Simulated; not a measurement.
# BiSb3O2: one candidate of a structure search, part 3 of 3

Where does this trial cell of BiSb3O2 go when cell and atoms are let free?

DFT PBE, scalar-relativistic, plane waves, PAW.

## (5) Full relaxation

The end of the coarse run is made exact in the group found at a tolerance of 0.06 Å and reduced to its primitive cell.

File input.yaml:

```yaml
crystal:
  lattice:
    - [5.573858793, 0.0, 0.0]
    - [0.0, 5.573858793, 0.0]
    - [0.0, 0.0, 6.4989698143]
  atoms:
    - { symbol: Sb, position: [0.0, 0.5, 0.5] }
    - { symbol: Sb, position: [0.5, 0.0, 0.5] }
    - { symbol: Sb, position: [0.5, 0.5, 0.5] }
    - { symbol: Bi, position: [0.0, 0.0, 0.0] }
    - { symbol: O, position: [0.0, 0.0, 0.672115662] }
    - { symbol: O, position: [0.0, 0.0, 0.327884338] }
basis:
  ecutwfc: 420
kpoints:
  mp_grid: { grid: [8, 8, 6] }
hamiltonian:
  xc: pbe
scf:
  occupations: { method: gaussian, width: 0.1 }
output:
  forces: true
  stress: true
  eigenvalues: true
relax:
  adjacent_minimum: "off"
  f_tol: 0.01
  max_steps: 80
  cell: { stress_tol: 0.05 }
```

Command:

```console
$ dft run input.yaml --threads 1 --pin off --max-ram 2560MiB --backend cpu --events-out ev --progress --plain --runs-dir out
```

Standard output:

```text
Warning: RAYON_NUM_THREADS=1 ignored (pool sized by the plan → 1); use --threads N
Engine: dft, x86_64-unknown-linux-gnu
Pseudopotentials: kind: paw
Pseudopotential: Sb, paw, valence charge 15, recommended cutoff 420 eV (normal), Sb.paw
Pseudopotential: Bi, paw, valence charge 15, recommended cutoff 420 eV (normal), Bi.paw
Pseudopotential: O, paw, valence charge 6, recommended cutoff 420 eV (normal), O.paw
Functional definition: PBE
  parameter kappa = 0.804
  parameter beta = 0.06672455060314922
  exchange = pbe_x(kappa = kappa, mu = beta*pi^2/3)
  correlation = pbe_c(beta = beta)
Crystal: 6 atoms, lattice volume = 201.909 Å³
Basis set: ecut = 420 eV, 3977 PW (Γ), exchange–correlation on 80×80×90 points (8 copies of the dense FFT grid, shifted against one another)
Bands: 44, of which v1, the nominal top of the filled ones, is band 36 counted from 1 (35 counted from 0)
Symmetry: 16 space group operations
Space group: P4/mmm (ITA 123), of the structure as read, at distance tolerance 5.9e-5 Å
k-points: 60 of 384
Non-local potential: Sb, projectors of the file, l = 0: 2, l = 1: 2, l = 2: 2, l = 3: 2
Non-local potential: Bi, projectors of the file, l = 0: 2, l = 1: 2, l = 2: 2, l = 3: 2
Non-local potential: O, projectors of the file, l = 0: 2, l = 1: 2, l = 2: 1
PAW form: soft (Blöchl's): semilocal exchange-correlation on the pseudo side does not see the compensation charge
PAW one-centre angular grid: Sb, 590 points (default); XC on 64 Gauss nodes
PAW one-centre angular grid: Bi, 590 points (default); XC on 64 Gauss nodes
PAW one-centre angular grid: O, 110 points (default); XC on 64 Gauss nodes
Initial density: superposition of atomic densities (neutral atoms: chi_scale 0, normalization atom), corrected by the library's trained network
Initial wavefunctions: pseudopotential atomic-orbital guess
Functional: x = pbe(κ = 0.804, μ = 0.2195149727645171), c = pbe(β = 0.06672455060314922)
SCF iter   1: F=—  HF=-32976.405268 eV  |F-HF|=—  |Δ(HF+E_count)|=         —  Δρ=9.41e-3  dr2=7.28e-1  ethr=1.77e-3  ⟨swp⟩=7.9  Hψ=11524  notcnv=0
preconditioner: auto → LDOS  [metal: Δε(μ)=0.003 eV  Ē_g=6.649 eV  σ=0.100 eV  W_gap=0.02  n_scr=40 (ndim 8)  ℏωp=13.8 eV  f_vac=0.203  D(μ)=5.90/eV (n_scr^D=40)  β→1.0]
SCF iter   2: F=—  HF=-32976.307707 eV  |F-HF|=—  |Δ(HF+E_count)|=   9.76e-2  Δρ=3.09e-3  dr2=2.77e-2  ethr=1.01e-3  ⟨swp⟩=2.0  Hψ=3401  notcnv=0  defer=110
SCF iter   3: F=—  HF=-32976.313906 eV  |F-HF|=—  |Δ(HF+E_count)|=   6.20e-3  Δρ=1.49e-3  dr2=7.39e-3  ethr=3.84e-5  ⟨swp⟩=3.0  Hψ=4929  notcnv=0  defer=110
SCF iter   4: F=—  HF=-32976.314531 eV  |F-HF|=—  |Δ(HF+E_count)|=   6.26e-4  Δρ=7.77e-4  dr2=1.90e-3  ethr=1.03e-5  ⟨swp⟩=2.0  Hψ=4678  notcnv=0  defer=110
SCF iter   5: F=—  HF=-32976.314387 eV  |F-HF|=—  |Δ(HF+E_count)|=   1.44e-4  Δρ=2.08e-4  dr2=8.98e-5  ethr=2.63e-6  ⟨swp⟩=2.3  Hψ=4698  notcnv=0  defer=110
SCF iter   6: F=—  HF=-32976.314294 eV  |F-HF|=—  |Δ(HF+E_count)|=   9.24e-5  Δρ=3.16e-5  dr2=2.66e-6  ethr=1.25e-7  ⟨swp⟩=2.0  Hψ=3305  notcnv=0  defer=110
SCF iter   7: F=—  HF=-32976.314298 eV  |F-HF|=—  |Δ(HF+E_count)|=   4.00e-6  Δρ=1.14e-5  dr2=5.29e-7  ethr=3.70e-9  ⟨swp⟩=2.0  Hψ=3404  notcnv=0  defer=110
SCF iter   8: F=-32976.314299 eV  HF=-32976.314299 eV  |F-HF|=3.27e-9  |Δ(HF+E_count)|=   1.96e-7  Δρ=2.98e-6  dr2=3.59e-8  ethr=1.39e-10  ⟨swp⟩=10.5  Hψ=12147  notcnv=0
SCF 1 converged in 8 iterations: F = -32976.314299 eV  dr2 = 3.59e-8
relax step   1: F+E_penalty+E_count = -32976.31429856 eV  Δ(F+E_penalty+E_count) = +0.000e0 eV  max|allowed force component| = 2.843e-1 eV/Å  Δτ_max = 0.0000 Å  P = +0.811 GPa  Ω = 201.909 Å³  (8 SCF iters, dr2 threshold 1.00e-7 eV, accepted)
Crystal: 6 atoms, lattice volume = 210.866 Å³
Basis set: ecut = 420 eV, 4153 PW (Γ), exchange–correlation on 80×80×90 points (8 copies of the dense FFT grid, shifted against one another)
Initial density: handed on by an earlier stage of this run
Initial wavefunctions: those handed on with the density
iter 1 solved again at ethr=1.59e-4 eV; its pass at ethr=3.10e-3 eV (dr2=1.15e-1 eV) is discarded
SCF iter   1: F=—  HF=-32976.341174 eV  |F-HF|=—  |Δ(HF+E_count)|=         —  Δρ=5.26e-3  dr2=1.14e-1  ethr=1.59e-4  ⟨swp⟩=1.0  Hψ=12893  notcnv=0
preconditioner: auto → LDOS  [metal: Δε(μ)=0.002 eV  Ē_g=6.491 eV  σ=0.100 eV  W_gap=0.01  n_scr=40 (ndim 8)  ℏωp=13.5 eV  f_vac=0.203  D(μ)=7.76/eV (n_scr^D=64)  β→1.0]
SCF iter   2: F=—  HF=-32976.330014 eV  |F-HF|=—  |Δ(HF+E_count)|=   1.12e-2  Δρ=1.85e-3  dr2=1.51e-2  ethr=1.58e-4  ⟨swp⟩=1.3  Hψ=2659  notcnv=0
SCF iter   3: F=—  HF=-32976.329057 eV  |F-HF|=—  |Δ(HF+E_count)|=   9.56e-4  Δρ=7.61e-4  dr2=1.74e-3  ethr=2.09e-5  ⟨swp⟩=1.4  Hψ=2661  notcnv=0
SCF iter   4: F=—  HF=-32976.328951 eV  |F-HF|=—  |Δ(HF+E_count)|=   1.06e-4  Δρ=1.45e-4  dr2=6.98e-5  ethr=2.41e-6  ⟨swp⟩=2.0  Hψ=3067  notcnv=0
SCF iter   5: F=—  HF=-32976.328862 eV  |F-HF|=—  |Δ(HF+E_count)|=   8.95e-5  Δρ=3.83e-5  dr2=3.41e-6  ethr=9.70e-8  ⟨swp⟩=2.0  Hψ=4803  notcnv=0
SCF iter   6: F=—  HF=-32976.328862 eV  |F-HF|=—  |Δ(HF+E_count)|=   3.79e-7  Δρ=1.27e-5  dr2=7.06e-7  ethr=8.33e-10  ⟨swp⟩=8.0  Hψ=12621  notcnv=0
SCF iter   7: F=-32976.328862 eV  HF=-32976.328862 eV  |F-HF|=3.77e-9  |Δ(HF+E_count)|=   4.79e-8  Δρ=2.88e-6  dr2=1.67e-8  ethr=8.33e-10  ⟨swp⟩=5.5  Hψ=8827  notcnv=0
SCF 2 converged in 7 iterations: F = -32976.328862 eV  dr2 = 1.67e-8
relax step   2: F+E_penalty+E_count = -32976.32886233 eV  Δ(F+E_penalty+E_count) = -1.456e-2 eV  max|allowed force component| = 2.408e-1 eV/Å  Δτ_max = 0.0216 Å  P = -0.511 GPa  Ω = 210.866 Å³  energy of the carried Pulay correction = -7.787e-3 eV  (7 SCF iters, dr2 threshold 6.00e-7 eV, accepted)
Crystal: 6 atoms, lattice volume = 208.674 Å³
Basis set: ecut = 420 eV, 4105 PW (Γ), exchange–correlation on 80×80×90 points (8 copies of the dense FFT grid, shifted against one another)
iter 1 solved again at ethr=3.93e-5 eV; its pass at ethr=3.10e-3 eV (dr2=2.83e-2 eV) is discarded
SCF iter   1: F=—  HF=-32976.340122 eV  |F-HF|=—  |Δ(HF+E_count)|=         —  Δρ=2.41e-3  dr2=2.86e-2  ethr=3.93e-5  ⟨swp⟩=1.1  Hψ=12485  notcnv=0
preconditioner: auto → LDOS  [metal: Δε(μ)=0.013 eV  Ē_g=6.533 eV  σ=0.100 eV  W_gap=0.07  n_scr=40 (ndim 8)  ℏωp=13.6 eV  f_vac=0.202  D(μ)=7.60/eV (n_scr^D=64)  β→1.0]
SCF iter   2: F=—  HF=-32976.337120 eV  |F-HF|=—  |Δ(HF+E_count)|=   3.00e-3  Δρ=9.42e-4  dr2=3.65e-3  ethr=3.93e-5  ⟨swp⟩=1.3  Hψ=2660  notcnv=0
SCF iter   3: F=—  HF=-32976.336846 eV  |F-HF|=—  |Δ(HF+E_count)|=   2.74e-4  Δρ=5.12e-4  dr2=5.28e-4  ethr=5.07e-6  ⟨swp⟩=2.0  Hψ=3264  notcnv=0
SCF iter   4: F=—  HF=-32976.336706 eV  |F-HF|=—  |Δ(HF+E_count)|=   1.40e-4  Δρ=1.34e-4  dr2=6.91e-5  ethr=7.33e-7  ⟨swp⟩=2.0  Hψ=3800  notcnv=0
SCF iter   5: F=—  HF=-32976.336702 eV  |F-HF|=—  |Δ(HF+E_count)|=   4.17e-6  Δρ=2.63e-5  dr2=1.35e-6  ethr=9.59e-8  ⟨swp⟩=2.1  Hψ=3532  notcnv=0
SCF iter   6: F=-32976.336702 eV  HF=-32976.336702 eV  |F-HF|=2.28e-8  |Δ(HF+E_count)|=   4.37e-7  Δρ=7.96e-6  dr2=1.69e-7  ethr=8.33e-10  ⟨swp⟩=7.7  Hψ=11433  notcnv=0
SCF 3 converged in 6 iterations: F = -32976.336702 eV  dr2 = 1.69e-7
relax step   3: F+E_penalty+E_count = -32976.33670197 eV  Δ(F+E_penalty+E_count) = -7.840e-3 eV  max|allowed force component| = 1.266e-1 eV/Å  Δτ_max = 0.0219 Å  P = +0.169 GPa  Ω = 208.674 Å³  energy of the carried Pulay correction = -5.912e-3 eV  (6 SCF iters, dr2 threshold 6.00e-7 eV, accepted)
[... 9 lines left out ...]
relax step   4: F+E_penalty+E_count = -32976.33793521 eV  Δ(F+E_penalty+E_count) = -1.233e-3 eV  max|allowed force component| = 4.608e-4 eV/Å  Δτ_max = 0.0055 Å  P = +0.012 GPa  Ω = 208.995 Å³  energy of the carried Pulay correction = -6.188e-3 eV  (5 SCF iters, dr2 threshold 6.00e-7 eV, accepted)
[... 11 lines left out ...]
relax step   5: F+E_penalty+E_count = -32976.33792476 eV  Δ(F+E_penalty+E_count) = +1.044e-5 eV  max|allowed force component| = 3.680e-3 eV/Å  Δτ_max = 0.0011 Å  P = +0.003 GPa  Ω = 209.092 Å³  energy of the carried Pulay correction = -6.272e-3 eV  (6 SCF iters, dr2 threshold 1.21e-8 eV, accepted)
[... 12 lines left out ...]
relax step   6: F+E_penalty+E_count = -32976.34524118 eV  Δ(F+E_penalty+E_count) = -7.316e-3 eV  max|allowed force component| = 3.035e-3 eV/Å  Δτ_max = 0.0000 Å  P = +0.049 GPa  Ω = 209.092 Å³  stress off target by 5.33e-2 GPa  SCF on the basis re-selected at this cell (its energy is not comparable with the rows above)  (8 SCF iters)
[... 13 lines left out ...]
relax step   7: F+E_penalty+E_count = -32976.34497286 eV  Δ(F+E_penalty+E_count) = +2.683e-4 eV  max|allowed force component| = 1.278e-3 eV/Å  Δτ_max = 0.0019 Å  P = +0.002 GPa  Ω = 209.501 Å³  energy of the carried Pulay correction = -3.435e-4 eV  (7 SCF iters, dr2 threshold 7.11e-9 eV, accepted)
iter 1 solved again at ethr=5.88e-7 eV; its pass at ethr=3.10e-3 eV (dr2=4.23e-4 eV) is discarded
SCF iter   1: F=—  HF=-32976.345340 eV  |F-HF|=—  |Δ(HF+E_count)|=         —  Δρ=1.21e-5  dr2=4.41e-8  ethr=5.88e-7  ⟨swp⟩=3.1  Hψ=17594  notcnv=0
eigensolver tolerance schedule: the retry pair's looser diagonalisation over-reported the residual by 9602.06 of it (diagonalisation noise at an unbounded share of the residual, at the tolerance the schedule requests for it); recorded, not acted on — ethr = c·dr2/N_el stays at c = 1.0e-1
preconditioner: auto → LDOS  [metal: Δε(μ)=0.009 eV  Ē_g=6.510 eV  σ=0.100 eV  W_gap=0.05  n_scr=40 (ndim 8)  ℏωp=13.6 eV  f_vac=0.204  D(μ)=8.21/eV (n_scr^D=64)  β→1.0]
SCF iter   2: F=—  HF=-32976.345295 eV  |F-HF|=—  |Δ(HF+E_count)|=   4.53e-5  Δρ=8.15e-6  dr2=5.03e-8  ethr=6.12e-11  ⟨swp⟩=3.9  Hψ=7638  notcnv=0
SCF iter   3: F=—  HF=-32976.345294 eV  |F-HF|=—  |Δ(HF+E_count)|=   2.36e-9  Δρ=2.51e-6  dr2=3.72e-9  ethr=6.12e-11  ⟨swp⟩=2.4  Hψ=4565  notcnv=0
SCF iter   4: F=—  HF=-32976.345295 eV  |F-HF|=—  |Δ(HF+E_count)|=   4.86e-9  Δρ=7.50e-7  dr2=4.97e-10  ethr=5.17e-12  ⟨swp⟩=2.0  Hψ=3435  notcnv=0
SCF iter   5: F=-32976.345295 eV  HF=-32976.345295 eV  |F-HF|=3.64e-11  |Δ(HF+E_count)|=  2.33e-10  Δρ=1.64e-7  dr2=5.12e-11  ethr=1.00e-12  ⟨swp⟩=6.0  Hψ=12653  notcnv=0
SCF 8 converged in 5 iterations: F = -32976.345295 eV  dr2 = 5.12e-11
relax step   8: F+E_penalty+E_count = -32976.34529451 eV  Δ(F+E_penalty+E_count) = -3.216e-4 eV  max|allowed force component| = 1.246e-3 eV/Å  Δτ_max = 0.0000 Å  P = +0.004 GPa  Ω = 209.501 Å³  stress off target by 3.80e-3 GPa  SCF on the basis re-selected at this cell (its energy is not comparable with the rows above)  (5 SCF iters)
basis re-selected at this cell: Δ(F+E_penalty+E_count) = -3.216e-4 eV, ΔP = +0.001 GPa vs the last step (what re-selecting the basis moved, of the pressure what is left beyond the Pulay correction that the steps carried, after the strain that the cell walked since its last selection, with what the two solves' SCF thresholds leave and, on support functions, any second-order correction that the steps lacked; it is no measure of the basis error at this ecutwfc). This SCF's stress stands 3.80e-3 GPa from its target on what of the cell is left free (relax.cell.stress_tol is 5.00e-2 GPa) and its largest allowed force component is 1.25e-3 eV/Å (relax.f_tol is 1.00e-2 eV/Å): within both
SCF converged after 5 iterations
Free energy (F): -32976.345295 eV
Harris-Foulkes:  -32976.345295 eV  (|F-HF|=3.64e-11)
Internal energy: -32976.304263 eV  (E = F + TS)
E sigma→0 (E₀):  -32976.324779 eV
Entropy (-TS):   -0.041031 eV (-6.839 meV/atom)
Fermi energy:    4.910344 eV
--- Per-component energies (eV) ---
  E_band       = -948.893510
  E_kinetic    = 1258.384493
  E_local      = -9752.510744  (includes V_loc(G=0)·N_el)
  E_nonlocal   = 1744.644775
  E_hartree    = 4123.436209
  E_xc         = -707.174815
  E_vxc        = -611.364903  (∫ρ·V_xc dr)
  E_paw        = -24701.387586  (= ΣΔE_a)
  E_vpaw       = -1834.923578  (= ΣTr[D̂ρ^β])
  E_aug_tail   = 0.004072  (compensation charges beyond the density's cutoff)
  E_ewald      = -4941.700667
  E_smearing   = -0.041031  (= −TS)
  E_closure    = -0.000000  (closes the sum)
  Σ components = -32976.345295   (vs F -32976.345295, Δ=0.00e0)
--- Forces (eV/Å), atoms counted from 1 ---
  atom   1  Sb     0.00000000     0.00000000     0.00000000
  atom   2  Sb     0.00000000    -0.00000000     0.00000000
  atom   3  Sb     0.00000000     0.00000000     0.00000000
  atom   4  Bi    -0.00000000    -0.00000000     0.00000000
  atom   5  O      0.00000000     0.00000000     0.00124638
  atom   6  O      0.00000000     0.00000000    -0.00124638
  max |Σ_I F_I| component: 1.03e-29 eV/Å
--- Stress (GPa, compression-positive) ---
        0.003803       0.000000       0.000000
        0.000000       0.003803       0.000000
        0.000000       0.000000       0.003014
  P = ⅓ Tr σ = 0.0035 GPa (0.035 kbar)
--- Band table (eV; the first three rows and the last of 60) ---
  k-point 0: bands = ["-24.5480", "-24.4845", "-24.4678", "-24.4310", "-24.3600", "-24.3600", "-24.3346", "-24.3223", "-24.3017", "-24.3017", "-24.0569", "-24.0068", "-24.0068", "-23.9740", "-23.9713", "-18.6731", "-18.6716", "-18.6580", "-18.4201", "-18.4201", "-12.6724", "-12.2052", "-6.4156", "-5.4786", "-3.3879", "-0.7506", "-0.0592", "-0.0592", "1.6463", "1.6463", "1.8220", "2.4097", "2.7359", "2.7359", "3.0771", "4.8755", "5.1253", "5.1253", "6.7736", "6.7736", "6.8284", "7.6162", "9.4100", "9.7473"]
  k-point 1: bands = ["-24.5480", "-24.4845", "-24.4677", "-24.4310", "-24.3600", "-24.3600", "-24.3345", "-24.3223", "-24.3016", "-24.3016", "-24.0569", "-24.0068", "-24.0068", "-23.9740", "-23.9713", "-18.6731", "-18.6716", "-18.6565", "-18.4202", "-18.4202", "-12.6969", "-12.1937", "-6.4093", "-5.3905", "-3.3868", "-0.7735", "-0.0368", "-0.0368", "1.1759", "1.6784", "1.6784", "2.3583", "2.5904", "2.5904", "3.7968", "4.8257", "5.2536", "5.2536", "6.7591", "6.7591", "6.8235", "7.8766", "9.4309", "10.0169"]
  k-point 2: bands = ["-24.5480", "-24.4845", "-24.4677", "-24.4310", "-24.3600", "-24.3600", "-24.3345", "-24.3223", "-24.3016", "-24.3016", "-24.0569", "-24.0068", "-24.0068", "-23.9740", "-23.9713", "-18.6731", "-18.6716", "-18.6535", "-18.4202", "-18.4202", "-12.7424", "-12.1740", "-6.3987", "-5.1965", "-3.3844", "-0.8502", "0.0099", "0.0099", "0.4467", "1.7846", "1.7846", "2.2738", "2.2810", "2.2810", "4.7077", "4.7324", "5.4895", "5.4895", "6.7244", "6.7244", "6.8367", "8.5200", "9.4750", "10.0509"]
  k-point 59: bands = ["-24.4540", "-24.4540", "-24.4394", "-24.4394", "-24.3613", "-24.3585", "-24.2933", "-24.2933", "-24.2891", "-24.2860", "-24.1189", "-24.0789", "-24.0257", "-24.0219", "-24.0219", "-18.6732", "-18.6711", "-18.6518", "-18.4203", "-18.4203", "-12.7496", "-12.1575", "-5.0538", "-5.0480", "-4.5179", "-4.5179", "-0.2439", "1.4540", "1.4540", "2.5124", "2.5124", "3.7438", "3.7519", "4.8088", "4.8088", "5.0217", "5.0981", "5.5879", "5.5879", "6.0176", "6.0176", "6.4689", "6.9700", "10.2087"]
--- Relaxed structure (6 steps of the walk, 6 accepted, 2 SCFs on fresh bases) ---
  F+E_penalty+E_count = -32976.34529451 eV   max|allowed force component| = 1.246e-3 eV/Å   (the final SCF, on the basis selected at the relaxed cell)
  cell:  # Å, volume = 209.5013 Å³
    - [5.648030868497726, -1.1093350067783756e-33, 0.0]
    - [-1.1093350067783756e-33, 5.648030868497726, 0.0]
    - [0.0, 0.0, 6.567388280512039]
  atoms:
    - { symbol: Sb, position: [-8.192366996596513e-34, 0.5, 0.5] }
    - { symbol: Sb, position: [0.5, -1.6724470449247993e-34, 0.5] }
    - { symbol: Sb, position: [0.5, 0.5, 0.5] }
    - { symbol: Bi, position: [1.518989195622168e-33, 5.517272806037541e-35, 0.0] }
    - { symbol: O, position: [7.655739738911273e-34, 1.1776611915277421e-34, 0.6784262246700038] }
    - { symbol: O, position: [4.4865907947613585e-34, 4.218164689025491e-35, 0.3215737753299961] }
```

Wall time 4.5 min (1 thread of Intel Xeon Platinum 8488C (Sapphire Rapids), shared host); peak memory 0.78 GiB.

Step by step:

| step | energy from step 1 (eV/cell) | largest force component (eV/Å) | pressure (GPa) | volume (Å³) |
| --- | --- | --- | --- | --- |
| 1 | 0.0000 | 0.2843 | 0.81 | 201.91 |
| 2 | -0.0146 | 0.2408 | -0.51 | 210.87 |
| 3 | -0.0224 | 0.1266 | 0.17 | 208.67 |
| 4 | -0.0236 | 0.0005 | 0.01 | 208.99 |
| 5 | -0.0236 | 0.0037 | 0.00 | 209.09 |
| 6 | -0.0309 | 0.0030 | 0.05 | 209.09 |
| 7 | -0.0307 | 0.0013 | 0.00 | 209.50 |
| 8 | -0.0310 | 0.0012 | 0.00 | 209.50 |

Step 1 is the start. Steps 6, 8 each repeat the geometry before them on a plane-wave basis chosen anew, so the energy can jump there without any move.

|  | before | after | change |
| --- | --- | --- | --- |
| a (Å) | 5.574 | 5.648 | +1.3 % |
| b (Å) | 5.574 | 5.648 | +1.3 % |
| c (Å) | 6.499 | 6.567 | +1.1 % |
| volume (Å³/atom) | 33.65 | 34.92 | +3.8 % |
| shortest distance (Å) | 2.131 | 2.112 | -0.9 % |
| space group (0.01 Å) | P4/mmm | P4/mmm | same |

Forces and stress were held to the start's 16 operations: a distortion of lower symmetry was not tested.

## (6) Changing settings: mp_grid.grid [4, 4, 3]

File input.yaml:

```yaml
crystal:
  lattice:
    - [5.6480308685, 0.0, 0.0]
    - [0.0, 5.6480308685, 0.0]
    - [0.0, 0.0, 6.5673882805]
  atoms:
    - { symbol: Sb, position: [0.0, 0.5, 0.5] }
    - { symbol: Sb, position: [0.5, 0.0, 0.5] }
    - { symbol: Sb, position: [0.5, 0.5, 0.5] }
    - { symbol: Bi, position: [0.0, 0.0, 0.0] }
    - { symbol: O, position: [0.0, 0.0, 0.6784262247] }
    - { symbol: O, position: [0.0, 0.0, 0.3215737753] }
basis:
  ecutwfc: 420
kpoints:
  mp_grid: { grid: [4, 4, 3] }
hamiltonian:
  xc: pbe
scf:
  occupations: { method: gaussian, width: 0.1 }
output:
  forces: true
  eigenvalues: true
  stress: true
```

Command:

```console
$ dft run input.yaml --threads 1 --pin off --max-ram 2560MiB --backend cpu --events-out ev --progress --plain --runs-dir out
```

Standard output, cut to the lines that bear on the results:

```text
Warning: RAYON_NUM_THREADS=1 ignored (pool sized by the plan → 1); use --threads N
[...]
Pseudopotentials: kind: paw
Pseudopotential: Sb, paw, valence charge 15, recommended cutoff 420 eV (normal), Sb.paw
Pseudopotential: Bi, paw, valence charge 15, recommended cutoff 420 eV (normal), Bi.paw
Pseudopotential: O, paw, valence charge 6, recommended cutoff 420 eV (normal), O.paw
Functional definition: PBE
[...]
Crystal: 6 atoms, lattice volume = 209.501 Å³
[...]
  atom   3  Sb     0.00000000    -0.00000000    -0.00000000
  atom   4  Bi     0.00000000     0.00000000     0.00000000
  atom   5  O      0.00000000     0.00000000    -0.00660500
  atom   6  O     -0.00000000     0.00000000     0.00660500
[...]
--- Stress (GPa, compression-positive) ---
       -0.970217      -0.000000       0.000000
       -0.000000      -0.970217       0.000000
        0.000000       0.000000       0.568182
  P = ⅓ Tr σ = -0.4574 GPa (-4.574 kbar)
--- Band table (eV; the first three rows and the last of 12) ---
[...]
```

Wall time 6.3 s (1 thread of Intel Xeon Platinum 8488C (Sapphire Rapids), shared host); peak memory 0.53 GiB.

```csv
run,ending,energy change,pressure (GPa),gap (eV),force (eV/Å),cycles,time
step 5,converged,0,0.0,0.00,0.00,-,4.5 min
variant,converged,+0.7 meV/atom,-0.5,0.00,0.01,9,6.3 s
```

Changing the k-point mesh moves the energy by +0.7 meV/atom, and the pressure goes from 0.0 to -0.5 GPa. Sampling errors of the energy have no fixed sign.

## (7) What came out

This closing draws on all 3 parts. Changes of volume or cell count from the first structure of part 1.

| quantity | value |
| --- | --- |
| symmetry at the end (tolerance 0.05 Å) | space group P4/mmm (No. 123) |
| conventional cell | a = 5.648 Å, b = 5.648 Å, c = 6.567 Å, α = 90.00°, β = 90.00°, γ = 90.00° |
| volume | 34.92 Å³/atom |
| energy over the elements (uncorrected; H, N, O, F and Cl as molecules) | +0.60 eV/atom |
| gap on the mesh | none (metal) |

What this shows: The space group P4/mmm (No. 123) is kept, and the volume per atom shrinks by 23.8 % from the first guess. The formation energy is positive, so the separate elements lie lower. No finished test with a distortion of lower symmetry is shown, so the end may be a saddle point. Spin-orbit coupling is left out for Bi, Sb. Where forces pass 15 eV/Å atoms stand far too close, the PAW spheres overlap strongly and those numbers are rough.
